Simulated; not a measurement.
# SnSeS: from a guess to a relaxed structure

Aim: relax a trial structure of SnSeS and see where it ends.

Method: DFT PBE, scalar-relativistic, plane waves, PAW.

2 further runs of the same task are left out: 1 that didn't finish, 1 set aside as unsound or not needed.

### Step 1. The structure to begin with

It takes space group P6/mmm (No. 191, hexagonal). The conventional cell has a = 6.109 Å, b = 6.109 Å, c = 5.729 Å, α = 90.00°, β = 90.00°, γ = 120.00°. Sn (site symmetry 6mm) is surrounded by 2 Sn at 2.76 to 2.97 Å. Se (site symmetry -6m2) has 2 S at 2.86 Å as nearest neighbours. S (site symmetry -6m2) is surrounded by 2 Se at 2.86 Å.

Coordinates:

```cif
data_structure
_symmetry_space_group_name_H-M 'P 1'
_symmetry_Int_Tables_number 1
_cell_length_a 6.1092
_cell_length_b 6.1092
_cell_length_c 5.7287
_cell_angle_alpha 90.000
_cell_angle_beta 90.000
_cell_angle_gamma 120.000
_cell_volume 185.16
loop_
_atom_site_label
_atom_site_type_symbol
_atom_site_fract_x
_atom_site_fract_y
_atom_site_fract_z
_atom_site_occupancy
Sn1 Sn 0.00000 0.00000 0.74106 1
Sn2 Sn 0.00000 0.00000 0.25894 1
Se1 Se 0.33333 0.66667 0.50000 1
Se2 Se 0.66667 0.33333 0.50000 1
S1 S 0.33333 0.66667 0.00000 1
S2 S 0.66667 0.33333 0.00000 1
```

The cell is invented: random cell by space group and Wyckoff sites (P6/mmm, No. 191). The dimensions are guesses.

### Step 2. The guess as it stands, on a coarse mesh

input.yaml reads:

```yaml
crystal:
  lattice:
    - [6.10917977, 0.0, 0.0]
    - [-3.05458988, 5.29070487, 0.0]
    - [0.0, 0.0, 5.72869585]
  atoms:
    - { symbol: Sn, position: [0.0, 0.0, 0.74105676] }
    - { symbol: Sn, position: [0.0, 0.0, 0.25894324] }
    - { symbol: Se, position: [0.33333333, 0.66666667, 0.5] }
    - { symbol: Se, position: [0.66666667, 0.33333333, 0.5] }
    - { symbol: S, position: [0.33333333, 0.66666667, 0.0] }
    - { symbol: S, position: [0.66666667, 0.33333333, 0.0] }
basis:
  ecutwfc: 420
kpoints:
  mp_grid: { grid: [3, 3, 4] }
hamiltonian:
  xc: pbe
scf:
  occupations: { method: gaussian, width: 0.1 }
  lower_state_search: "off"
output:
  forces: true
  stress: true
  eigenvalues: true
```

Started as:

```
dft run input.yaml --threads 1 --pin off --max-ram 2560MiB --backend cpu --events-out ev --progress --plain --runs-dir out
```

Output (excerpt; [...] marks lines left out):

```text
[...]
SCF converged after 8 iterations
Free energy (F): -24786.793306 eV
[...]
E sigma→0 (E₀):  -24786.787523 eV
Entropy (-TS):   -0.011566 eV (-1.928 meV/atom)
Fermi energy:    5.310013 eV
[...]
--- Forces (eV/Å), atoms counted from 1 ---
  atom   1  Sn     0.00000000    -0.00000000     1.20778542
  atom   2  Sn     0.00000000    -0.00000000    -1.20778542
  atom   3  Se    -0.00000000     0.00000000     0.00000000
  atom   4  Se     0.00000000     0.00000000     0.00000000
  atom   5  S      0.00000000     0.00000000     0.00000000
  atom   6  S      0.00000000    -0.00000000     0.00000000
[...]
--- Stress (GPa, compression-positive) ---
       -8.430669      -0.000000       0.000000
       -0.000000      -8.430669       0.000000
        0.000000       0.000000      -3.493721
  P = ⅓ Tr σ = -6.7850 GPa (-67.850 kbar)
--- Band table (eV; the first three rows and the last of 9) ---
[...]
```

Run time: 2.8 s. Hardware: 1 thread of Intel Xeon 6975P-C (Granite Rapids), shared host; peak memory 0.46 GiB.

The probe gives pressure -6.8 GPa, largest force 1.21 eV/Å, gap on this mesh none (metal). A guess like this is first relaxed loosely on the coarse mesh.

### Step 3. A loose first relaxation

input.yaml: that of step 2 with these lines changed.

```diff
@@ -25 +25,6 @@
   eigenvalues: true
+relax:
+  adjacent_minimum: "off"
+  f_tol: 0.04
+  max_steps: 70
+  cell: { stress_tol: 0.4 }
```

Started as:

```
dft run input.yaml --threads 1 --pin off --max-ram 2560MiB --backend cpu --events-out ev --progress --plain --runs-dir out
```

Output:

```text
Warning: RAYON_NUM_THREADS=1 ignored (pool sized by the plan → 1); use --threads N
Engine: dft, x86_64-unknown-linux-gnu
Pseudopotentials: kind: paw
Pseudopotential: Sn, paw, valence charge 14, recommended cutoff 420 eV (normal), Sn.paw
Pseudopotential: Se, paw, valence charge 16, recommended cutoff 420 eV (normal), Se.paw
Pseudopotential: S, paw, valence charge 6, recommended cutoff 420 eV (normal), S.paw
Functional definition: PBE
  parameter kappa = 0.804
  parameter beta = 0.06672455060314922
  exchange = pbe_x(kappa = kappa, mu = beta*pi^2/3)
  correlation = pbe_c(beta = beta)
Crystal: 6 atoms, lattice volume = 185.162 Å³
Basis set: ecut = 420 eV, 3589 PW (Γ), exchange–correlation on 90×90×80 points (8 copies of the dense FFT grid, shifted against one another)
Bands: 44, of which v1, the nominal top of the filled ones, is band 36 counted from 1 (35 counted from 0)
Symmetry: 24 space group operations
Space group: P6/mmm (ITA 191), of the structure as read, at distance tolerance 5.7e-5 Å
k-points: 9 of 36
Non-local potential: Sn, projectors of the file, l = 0: 2, l = 1: 2, l = 2: 2, l = 3: 2
Non-local potential: Se, projectors of the file, l = 0: 2, l = 1: 2, l = 2: 3, l = 3: 1
Non-local potential: S, projectors of the file, l = 0: 2, l = 1: 2, l = 2: 2
PAW form: soft (Blöchl's): semilocal exchange-correlation on the pseudo side does not see the compensation charge
PAW one-centre angular grid: Sn, 590 points (default); XC on 64 Gauss nodes
PAW one-centre angular grid: Se, 590 points (default); XC on 64 Gauss nodes
PAW one-centre angular grid: S, 110 points (default); XC on 64 Gauss nodes
Initial density: superposition of atomic densities (neutral atoms: chi_scale 0, normalization atom), corrected by the library's trained network
Initial wavefunctions: pseudopotential atomic-orbital guess
Functional: x = pbe(κ = 0.804, μ = 0.2195149727645171), c = pbe(β = 0.06672455060314922)
SCF iter   1: F=—  HF=-24786.842031 eV  |F-HF|=—  |Δ(HF+E_count)|=         —  Δρ=7.12e-3  dr2=2.16e-1  ethr=1.77e-3  ⟨swp⟩=8.0  Hψ=1647  notcnv=0
preconditioner: auto → Kerker (q_TF=auto, 2.331 Å⁻¹)  [metal: Δε(μ)=0.080 eV  Ē_g=6.994 eV  σ=0.100 eV  W_gap=0.43  n_scr=28 (ndim 8)  ℏωp=15.4 eV  f_vac=0.000  D(μ)=2.59/eV (n_scr^D=8)]
SCF iter   2: F=—  HF=-24786.808723 eV  |F-HF|=—  |Δ(HF+E_count)|=   3.33e-2  Δρ=4.06e-3  dr2=7.40e-2  ethr=3.00e-4  ⟨swp⟩=1.0  Hψ=468  notcnv=0
preconditioner: auto → Resta (q_TF=auto, 2.331 Å⁻¹)  ε∞=5.8  [insulator: Δε(μ)=0.136 eV  Ē_g=7.011 eV  σ=0.100 eV  W_gap=0.66  n_scr=28 (ndim 8)  ℏωp=15.4 eV  f_vac=0.000  D(μ)=2.53/eV (n_scr^D=8)  ε∞_Penn≈5.8]
SCF iter   3: F=—  HF=-24786.793034 eV  |F-HF|=—  |Δ(HF+E_count)|=   1.57e-2  Δρ=7.20e-4  dr2=1.21e-3  ethr=1.03e-4  ⟨swp⟩=2.0  Hψ=439  notcnv=0
SCF iter   4: F=—  HF=-24786.793182 eV  |F-HF|=—  |Δ(HF+E_count)|=   1.48e-4  Δρ=2.76e-4  dr2=1.62e-4  ethr=1.68e-6  ⟨swp⟩=2.1  Hψ=620  notcnv=0
SCF iter   5: F=—  HF=-24786.793225 eV  |F-HF|=—  |Δ(HF+E_count)|=   4.31e-5  Δρ=5.80e-5  dr2=9.44e-6  ethr=2.25e-7  ⟨swp⟩=2.7  Hψ=722  notcnv=0
SCF iter   6: F=—  HF=-24786.793306 eV  |F-HF|=—  |Δ(HF+E_count)|=   8.13e-5  Δρ=1.98e-5  dr2=8.67e-7  ethr=1.31e-8  ⟨swp⟩=2.0  Hψ=713  notcnv=0
SCF iter   7: F=—  HF=-24786.793306 eV  |F-HF|=—  |Δ(HF+E_count)|=   2.64e-7  Δρ=5.97e-6  dr2=1.61e-7  ethr=1.39e-10  ⟨swp⟩=11.4  Hψ=2031  notcnv=0
SCF iter   8: F=-24786.793306 eV  HF=-24786.793306 eV  |F-HF|=5.60e-10  |Δ(HF+E_count)|=   3.73e-8  Δρ=1.32e-6  dr2=5.10e-9  ethr=1.39e-10  ⟨swp⟩=4.6  Hψ=1227  notcnv=0
SCF 1 converged in 8 iterations: F = -24786.793306 eV  dr2 = 5.10e-9
relax step   1: F+E_penalty+E_count = -24786.79330601 eV  Δ(F+E_penalty+E_count) = +0.000e0 eV  max|allowed force component| = 1.208e0 eV/Å  Δτ_max = 0.0000 Å  P = -6.785 GPa  Ω = 185.162 Å³  (8 SCF iters, dr2 threshold 1.00e-7 eV, accepted)
Crystal: 6 atoms, lattice volume = 165.247 Å³
Basis set: ecut = 420 eV, 3259 PW (Γ), exchange–correlation on 90×90×80 points (8 copies of the dense FFT grid, shifted against one another)
Initial density: handed on by an earlier stage of this run
Initial wavefunctions: those handed on with the density
iter 1 solved again at ethr=2.57e-4 eV; its pass at ethr=3.10e-3 eV (dr2=1.85e-1 eV) is discarded
SCF iter   1: F=—  HF=-24787.825005 eV  |F-HF|=—  |Δ(HF+E_count)|=         —  Δρ=5.45e-3  dr2=1.83e-1  ethr=2.57e-4  ⟨swp⟩=1.1  Hψ=1885  notcnv=0
preconditioner: auto → Kerker (q_TF=auto, 2.376 Å⁻¹)  [metal: Δε(μ)=0.074 eV  Ē_g=7.367 eV  σ=0.100 eV  W_gap=0.38  n_scr=28 (ndim 8)  ℏωp=16.3 eV  f_vac=0.000  D(μ)=2.08/eV (n_scr^D=8)]
SCF iter   2: F=—  HF=-24787.804775 eV  |F-HF|=—  |Δ(HF+E_count)|=   2.02e-2  Δρ=3.27e-3  dr2=7.26e-2  ethr=2.55e-4  ⟨swp⟩=1.0  Hψ=396  notcnv=0
SCF iter   3: F=—  HF=-24787.792391 eV  |F-HF|=—  |Δ(HF+E_count)|=   1.24e-2  Δρ=7.92e-4  dr2=1.48e-3  ethr=1.01e-4  ⟨swp⟩=1.2  Hψ=398  notcnv=0
SCF iter   4: F=—  HF=-24787.792172 eV  |F-HF|=—  |Δ(HF+E_count)|=   2.19e-4  Δρ=4.27e-4  dr2=3.71e-4  ethr=2.06e-6  ⟨swp⟩=2.1  Hψ=765  notcnv=0  defer=1
SCF iter   5: F=—  HF=-24787.792259 eV  |F-HF|=—  |Δ(HF+E_count)|=   8.69e-5  Δρ=1.55e-4  dr2=9.36e-5  ethr=5.15e-7  ⟨swp⟩=2.0  Hψ=713  notcnv=0  defer=1
SCF iter   6: F=—  HF=-24787.792250 eV  |F-HF|=—  |Δ(HF+E_count)|=   8.77e-6  Δρ=6.88e-5  dr2=1.95e-5  ethr=1.30e-7  ⟨swp⟩=3.1  Hψ=814  notcnv=0  defer=1
SCF iter   7: F=—  HF=-24787.792254 eV  |F-HF|=—  |Δ(HF+E_count)|=   3.50e-6  Δρ=3.14e-5  dr2=4.25e-6  ethr=2.70e-8  ⟨swp⟩=2.0  Hψ=493  notcnv=0  defer=1
SCF iter   8: F=-24787.792254 eV  HF=-24787.792254 eV  |F-HF|=8.86e-8  |Δ(HF+E_count)|=   2.69e-7  Δρ=7.96e-6  dr2=2.19e-7  ethr=8.33e-10  ⟨swp⟩=7.7  Hψ=1565  notcnv=0
SCF 2 converged in 8 iterations: F = -24787.792254 eV  dr2 = 2.19e-7
relax step   2: F+E_penalty+E_count = -24787.79225357 eV  Δ(F+E_penalty+E_count) = -9.989e-1 eV  max|allowed force component| = 1.826e-1 eV/Å  Δτ_max = 0.0668 Å  P = -5.735 GPa  Ω = 165.247 Å³  energy of the carried Pulay correction = +1.590e-3 eV  (8 SCF iters, dr2 threshold 6.00e-7 eV, accepted)
Crystal: 6 atoms, lattice volume = 147.091 Å³
Basis set: ecut = 420 eV, 2857 PW (Γ), exchange–correlation on 90×90×80 points (8 copies of the dense FFT grid, shifted against one another)
iter 1 solved again at ethr=1.95e-4 eV; its pass at ethr=3.10e-3 eV (dr2=1.40e-1 eV) is discarded
SCF iter   1: F=—  HF=-24788.459655 eV  |F-HF|=—  |Δ(HF+E_count)|=         —  Δρ=4.75e-3  dr2=1.38e-1  ethr=1.95e-4  ⟨swp⟩=1.2  Hψ=1869  notcnv=0
preconditioner: auto → Resta (q_TF=auto, 2.422 Å⁻¹)  ε∞=5.9  [insulator: Δε(μ)=0.201 eV  Ē_g=7.799 eV  σ=0.100 eV  W_gap=0.71  n_scr=28 (ndim 8)  ℏωp=17.3 eV  f_vac=0.000  D(μ)=3.44/eV (n_scr^D=20)  ε∞_Penn≈5.9]
SCF iter   2: F=—  HF=-24788.439162 eV  |F-HF|=—  |Δ(HF+E_count)|=   2.05e-2  Δρ=2.63e-3  dr2=4.10e-2  ethr=1.92e-4  ⟨swp⟩=1.0  Hψ=396  notcnv=0
SCF iter   3: F=—  HF=-24788.429787 eV  |F-HF|=—  |Δ(HF+E_count)|=   9.38e-3  Δρ=5.66e-4  dr2=1.56e-3  ethr=5.69e-5  ⟨swp⟩=1.9  Hψ=422  notcnv=0
SCF iter   4: F=—  HF=-24788.429443 eV  |F-HF|=—  |Δ(HF+E_count)|=   3.43e-4  Δρ=2.52e-4  dr2=1.35e-4  ethr=2.17e-6  ⟨swp⟩=2.0  Hψ=760  notcnv=0
SCF iter   5: F=—  HF=-24788.429535 eV  |F-HF|=—  |Δ(HF+E_count)|=   9.22e-5  Δρ=9.51e-5  dr2=1.46e-5  ethr=1.87e-7  ⟨swp⟩=2.0  Hψ=706  notcnv=0
SCF iter   6: F=—  HF=-24788.429541 eV  |F-HF|=—  |Δ(HF+E_count)|=   5.78e-6  Δρ=2.21e-5  dr2=7.66e-7  ethr=2.02e-8  ⟨swp⟩=2.0  Hψ=531  notcnv=0
SCF iter   7: F=-24788.429542 eV  HF=-24788.429542 eV  |F-HF|=1.85e-8  |Δ(HF+E_count)|=   6.05e-7  Δρ=5.19e-6  dr2=3.64e-8  ethr=8.33e-10  ⟨swp⟩=7.9  Hψ=1680  notcnv=0
the search or the solves at the SCF's close seem to have found levels that the self-consistency loop had missed (the run counts 1). By its estimate they hold under 1e-12 electrons; where the run keeps them, the occupations were computed again with them
SCF 3 converged in 7 iterations: F = -24788.429542 eV  dr2 = 3.64e-8
relax step   3: F+E_penalty+E_count = -24788.42954187 eV  Δ(F+E_penalty+E_count) = -6.373e-1 eV  max|allowed force component| = 2.763e-1 eV/Å  Δτ_max = 0.0155 Å  P = -3.055 GPa  Ω = 147.091 Å³  energy of the carried Pulay correction = +3.206e-3 eV  (7 SCF iters, dr2 threshold 6.00e-7 eV, accepted)
[... 12 lines left out ...]
relax step   4: F+E_penalty+E_count = -24788.49804516 eV  Δ(F+E_penalty+E_count) = -6.850e-2 eV  max|allowed force component| = 3.651e-2 eV/Å  Δτ_max = 0.0176 Å  P = +2.800 GPa  Ω = 130.421 Å³  energy of the carried Pulay correction = +4.855e-3 eV  (7 SCF iters, dr2 threshold 6.00e-7 eV, accepted)
[... 11 lines left out ...]
relax step   5: F+E_penalty+E_count = -24788.56025182 eV  Δ(F+E_penalty+E_count) = -6.221e-2 eV  max|allowed force component| = 7.306e-2 eV/Å  Δτ_max = 0.0001 Å  P = -0.079 GPa  Ω = 136.863 Å³  energy of the carried Pulay correction = +4.198e-3 eV  (6 SCF iters, dr2 threshold 6.00e-7 eV, accepted)
[... 12 lines left out ...]
relax step   6: F+E_penalty+E_count = -24788.56200767 eV  Δ(F+E_penalty+E_count) = -1.756e-3 eV  max|allowed force component| = 9.184e-3 eV/Å  Δτ_max = 0.0041 Å  P = -0.044 GPa  Ω = 137.110 Å³  energy of the carried Pulay correction = +4.173e-3 eV  (6 SCF iters, dr2 threshold 6.00e-7 eV, accepted)
Basis set: ecut = 420 eV, 2629 PW (Γ), exchange–correlation on 72×72×80 points (8 copies of the dense FFT grid, shifted against one another)
Initial wavefunctions: pseudopotential atomic-orbital guess (no wavefunctions were taken with the density)
iter 1 solved again at ethr=1.85e-8 eV; its pass at ethr=3.10e-3 eV (dr2=1.33e-5 eV) is discarded
SCF iter   1: F=—  HF=-24788.559062 eV  |F-HF|=—  |Δ(HF+E_count)|=         —  Δρ=1.31e-4  dr2=2.96e-6  ethr=1.85e-8  ⟨swp⟩=3.7  Hψ=2848  notcnv=0
preconditioner: auto → Resta (q_TF=auto, 2.451 Å⁻¹)  ε∞=3.5  [insulator: Δε(μ)=0.159 eV  Ē_g=14.328 eV  σ=0.100 eV  W_gap=0.68  n_scr=28 (ndim 8)  ℏωp=22.9 eV  f_vac=0.000  D(μ)=3.49/eV (n_scr^D=20)  ε∞_Penn≈3.5]
SCF iter   2: F=—  HF=-24788.559172 eV  |F-HF|=—  |Δ(HF+E_count)|=   1.10e-4  Δρ=6.72e-5  dr2=9.02e-7  ethr=4.12e-9  ⟨swp⟩=2.0  Hψ=719  notcnv=0
SCF iter   3: F=—  HF=-24788.559175 eV  |F-HF|=—  |Δ(HF+E_count)|=   3.06e-6  Δρ=1.88e-5  dr2=1.06e-7  ethr=1.25e-9  ⟨swp⟩=2.0  Hψ=623  notcnv=0
iter 4 did not close the SCF: its close was put off for the readings that it lacked (scf_convergence_deferred on its scf_iter line)
SCF iter   4: F=-24788.559176 eV  HF=-24788.559176 eV  |F-HF|=2.20e-9  |Δ(HF+E_count)|=   2.36e-7  Δρ=1.40e-6  dr2=2.51e-9  ethr=1.47e-10  ⟨swp⟩=3.0  Hψ=788  notcnv=0
iter 5 did not close the SCF: its close was put off for the readings that it lacked (scf_convergence_deferred on its scf_iter line)
SCF iter   5: F=-24788.559176 eV  HF=-24788.559176 eV  |F-HF|=2.91e-10  |Δ(HF+E_count)|=  8.00e-10  Δρ=4.76e-7  dr2=4.07e-10  ethr=3.49e-12  ⟨swp⟩=2.6  Hψ=683  notcnv=0
SCF iter   6: F=-24788.559176 eV  HF=-24788.559176 eV  |F-HF|=1.09e-11  |Δ(HF+E_count)|=  2.55e-11  Δρ=6.62e-8  dr2=7.33e-12  ethr=1.00e-12  ⟨swp⟩=3.3  Hψ=1255  notcnv=0
SCF 7 converged in 6 iterations: F = -24788.559176 eV  dr2 = 7.33e-12
relax step   7: F+E_penalty+E_count = -24788.55917561 eV  Δ(F+E_penalty+E_count) = +2.832e-3 eV  max|allowed force component| = 9.353e-3 eV/Å  Δτ_max = 0.0000 Å  P = -0.048 GPa  Ω = 137.110 Å³  stress off target by 1.29e-1 GPa  SCF on the basis re-selected at this cell (its energy is not comparable with the rows above)  (6 SCF iters)
basis re-selected at this cell: Δ(F+E_penalty+E_count) = +2.832e-3 eV, ΔP = -0.005 GPa vs the last step (what re-selecting the basis moved, of the pressure what is left beyond the Pulay correction that the steps carried, after the strain that the cell walked since its last selection, with what the two solves' SCF thresholds leave and, on support functions, any second-order correction that the steps lacked; it is no measure of the basis error at this ecutwfc). The dense FFT grid was sized anew with the basis: this SCF ran on 36×36×40 points, the steps before it on 45×45×40, so part of this shift can come from that change (see relax.cell in the input reference). This SCF's stress stands 1.29e-1 GPa from its target on what of the cell is left free (relax.cell.stress_tol is 4.00e-1 GPa) and its largest allowed force component is 9.35e-3 eV/Å (relax.f_tol is 4.00e-2 eV/Å): within both
SCF converged after 6 iterations
Free energy (F): -24788.559176 eV
Harris-Foulkes:  -24788.559176 eV  (|F-HF|=1.09e-11)
Internal energy: -24788.541717 eV  (E = F + TS)
E sigma→0 (E₀):  -24788.550446 eV
Entropy (-TS):   -0.017458 eV (-2.910 meV/atom)
Fermi energy:    9.291046 eV
--- Per-component energies (eV) ---
  E_band       = -915.766941
  E_kinetic    = 811.207397
  E_local      = -6933.989497  (includes V_loc(G=0)·N_el)
  E_nonlocal   = -1196.519624
  E_hartree    = 3618.719820
  E_xc         = -1165.083060
  E_vxc        = -559.033390  (∫ρ·V_xc dr)
  E_paw        = -13290.422210  (= ΣΔE_a)
  E_vpaw       = -274.870220  (= ΣTr[D̂ρ^β])
  E_aug_tail   = -0.001144  (compensation charges beyond the density's cutoff)
  E_ewald      = -6632.453399
  E_smearing   = -0.017458  (= −TS)
  E_closure    = 0.000000  (closes the sum)
  Σ components = -24788.559176   (vs F -24788.559176, Δ=0.00e0)
--- Forces (eV/Å), atoms counted from 1 ---
  atom   1  Sn    -0.00000000    -0.00000000     0.00935305
  atom   2  Sn     0.00000000     0.00000000    -0.00935305
  atom   3  Se     0.00000000     0.00000000     0.00000000
  atom   4  Se     0.00000000    -0.00000000    -0.00000000
  atom   5  S     -0.00000000     0.00000000     0.00000000
  atom   6  S      0.00000000    -0.00000000    -0.00000000
  max |Σ_I F_I| component: 1.39e-17 eV/Å
--- Stress (GPa, compression-positive) ---
       -0.129216      -0.000000       0.000000
       -0.000000      -0.129216       0.000000
        0.000000       0.000000       0.113573
  P = ⅓ Tr σ = -0.0483 GPa (-0.483 kbar)
--- Band table (eV; the first three rows and the last of 9) ---
  k-point 0: bands = ["-38.9682", "-38.9648", "-38.9387", "-38.9387", "-38.9372", "-38.9372", "-38.8470", "-38.8470", "-38.8437", "-38.8437", "-12.9562", "-12.6743", "-12.6743", "-12.5941", "-12.5941", "-12.5595", "-12.5595", "-12.3914", "-12.3914", "-12.1972", "-5.4066", "-3.2906", "-2.8519", "-1.0776", "1.2819", "2.5776", "4.8130", "4.8130", "5.1347", "5.6859", "5.6859", "6.5913", "6.8799", "6.8799", "6.9576", "9.0250", "9.0250", "11.4312", "11.4641", "11.4641", "12.3919", "12.3919", "12.5343", "14.0692"]
  k-point 1: bands = ["-38.9682", "-38.9648", "-38.9387", "-38.9387", "-38.9372", "-38.9372", "-38.8470", "-38.8470", "-38.8437", "-38.8437", "-12.8480", "-12.6342", "-12.6342", "-12.5891", "-12.5891", "-12.5646", "-12.5646", "-12.4336", "-12.4336", "-12.3099", "-5.1878", "-3.3787", "-3.0767", "-1.5337", "1.5561", "3.0854", "5.0219", "5.0219", "5.1046", "5.9841", "5.9841", "6.0908", "6.4699", "6.4699", "8.1108", "8.1108", "9.5197", "9.8193", "11.0178", "12.0943", "12.0943", "12.6942", "12.6942", "15.0181"]
  k-point 2: bands = ["-38.9682", "-38.9648", "-38.9387", "-38.9387", "-38.9372", "-38.9372", "-38.8470", "-38.8470", "-38.8437", "-38.8437", "-12.6088", "-12.5779", "-12.5779", "-12.5757", "-12.5757", "-12.5536", "-12.5451", "-12.5451", "-12.5248", "-12.5248", "-4.7909", "-4.0312", "-2.6424", "-2.1766", "2.3215", "2.3958", "5.4522", "5.4522", "5.8610", "5.8610", "6.6992", "6.7656", "6.7656", "6.7748", "6.9260", "6.9260", "8.1543", "8.5509", "12.3779", "12.3779", "13.0888", "13.0888", "13.3292", "13.3885"]
  k-point 8: bands = ["-38.9665", "-38.9665", "-38.9388", "-38.9379", "-38.9379", "-38.9371", "-38.8487", "-38.8454", "-38.8454", "-38.8421", "-12.6080", "-12.5778", "-12.5778", "-12.5756", "-12.5756", "-12.5528", "-12.5458", "-12.5458", "-12.5258", "-12.5258", "-3.7781", "-3.7781", "-3.1196", "-3.1196", "0.9675", "1.1298", "6.4086", "6.4086", "6.4979", "6.4979", "6.5204", "6.7235", "7.3467", "7.3467", "7.5642", "7.5642", "9.4654", "9.9846", "12.0648", "12.1597", "12.1597", "12.2725", "12.4060", "12.4060"]
--- Relaxed structure (6 steps of the walk, 6 accepted, 1 SCFs on fresh bases) ---
  F+E_penalty+E_count = -24788.55917561 eV   max|allowed force component| = 9.353e-3 eV/Å   (the final SCF, on the basis selected at the relaxed cell)
  cell:  # Å, volume = 137.1100 Å³
    - [5.340480884879222, -2.523520782840338e-9, 0.0]
    - [-2.670240440254178, 4.624992115992364, 0.0]
    - [0.0, 0.0, 5.551084050445375]
  atoms:
    - { symbol: Sn, position: [4.77982191734581e-35, 1.4156388897631014e-35, 0.7523591111510919] }
    - { symbol: Sn, position: [5.949667410629908e-35, -4.6513849116918896e-35, 0.2476408888489081] }
    - { symbol: Se, position: [0.33333333333333326, 0.6666666666666666, 0.49999999999999994] }
    - { symbol: Se, position: [0.6666666666666666, 0.33333333333333337, 0.49999999999999994] }
    - { symbol: S, position: [0.33333333333333326, 0.6666666666666666, -5.046883041093337e-20] }
    - { symbol: S, position: [0.6666666666666666, 0.33333333333333337, -5.046883041093337e-20] }
```

Wall time 16 s (1 thread of Intel Xeon 6975P-C (Granite Rapids), shared host); peak memory 0.48 GiB.

The steps of the relaxation:

```csv
step,energy from step 1 (eV/cell),largest force component (eV/Å),pressure (GPa),volume (Å³)
1,0.0000,1.2078,-6.79,185.16
2,-0.9989,0.1826,-5.74,165.25
3,-1.6362,0.2763,-3.06,147.09
4,-1.7047,0.0365,2.80,130.42
5,-1.7669,0.0731,-0.08,136.86
6,-1.7687,0.0092,-0.04,137.11
7,-1.7659,0.0094,-0.05,137.11
```

Step 1 is the start. Step 7 repeats the geometry before it on a plane-wave basis chosen anew for that cell, so its energy need not be comparable with the rows above.

|  | before | after | change |
| --- | --- | --- | --- |
| a (Å) | 6.109 | 5.340 | -12.6 % |
| b (Å) | 6.109 | 5.340 | -12.6 % |
| c (Å) | 5.729 | 5.551 | -3.1 % |
| volume (Å³/atom) | 30.86 | 22.85 | -26.0 % |
| shortest distance (Å) | 2.762 | 2.749 | -0.5 % |
| space group (0.01 Å) | P6/mmm | P6/mmm | same |

Forces and stress were held to the start's 24 operations: a distortion of lower symmetry was not tested.

(Continued in part 2 of 2.)
